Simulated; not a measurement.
# KCl: a single-point run

The task is a single-point run on KCl. The structure is shown as the input types it. The cell is built on a prototype (CsCl type) and needn't be the phase found in nature.

Method: density functional or hybrid calculation with the settings of its input, plane waves.

### Step 1. The starting structure

It takes space group Pm-3m (No. 221, cubic). Conventional cell: a = 3.771 Å, b = 3.771 Å, c = 3.771 Å, α = 90.00°, β = 90.00°, γ = 90.00°. Around K (site symmetry m-3m) lie 8 Cl at 3.27 Å. Cl (site symmetry m-3m) is surrounded by 8 K at 3.27 Å.

The cell carries a charge of +1 e.

As a file:

```cif
data_structure
_symmetry_space_group_name_H-M 'P 1'
_symmetry_Int_Tables_number 1
_cell_length_a 3.7712
_cell_length_b 3.7712
_cell_length_c 3.7712
_cell_angle_alpha 90.000
_cell_angle_beta 90.000
_cell_angle_gamma 90.000
_cell_volume 53.63
loop_
_atom_site_label
_atom_site_type_symbol
_atom_site_fract_x
_atom_site_fract_y
_atom_site_fract_z
_atom_site_occupancy
K1 K 0.00000 0.00000 0.00000 1
Cl1 Cl 0.50000 0.50000 0.50000 1
```

### Step 2. Running it

File input.yaml:

```yaml
crystal:
  lattice:
    - [3.7711682906, 0.0, 0.0]
    - [0.0, 3.7711682906, 0.0]
    - [0.0, 0.0, 3.7711682906]
  atoms:
    - { symbol: K, position: [0.0, 0.0, 0.0] }
    - { symbol: Cl, position: [0.5, 0.5, 0.5] }
kpoints:
  mp_grid: { grid: [6, 6, 6] }
hamiltonian:
  xc: pbe
scf:
  occupations: { method: fixed }
  n_extra_bands: 4
  max_iter: 52
output:
  forces: true
  stress: true
  eigenvalues: true
total_charge: 1
```

Launch:

```sh
> dft run input.yaml --threads 4 --pin off --max-ram 3686MiB --backend cpu --events-out ev --progress --plain --runs-dir out
```

**Question.** How will this run end, and is anything wrong with its input?

The program refused the input before any cycle. The line that matters: «inconsistent input (scf.occupations.method, magnetization): a σ = 0 step fill (method: fixed, or a smearing width below the step floor) cannot realise an odd electron count (15) without a locked total moment ...»

The typed charge leaves an electron count that fixed occupations can't fill in whole bands.

Remedy: remove the charge, or use smearing if the charged cell is meant.

The run behind this (2 atoms in its input) lasted 0.13 s of wall time on 4 threads (processor not recorded). The program was a development build.
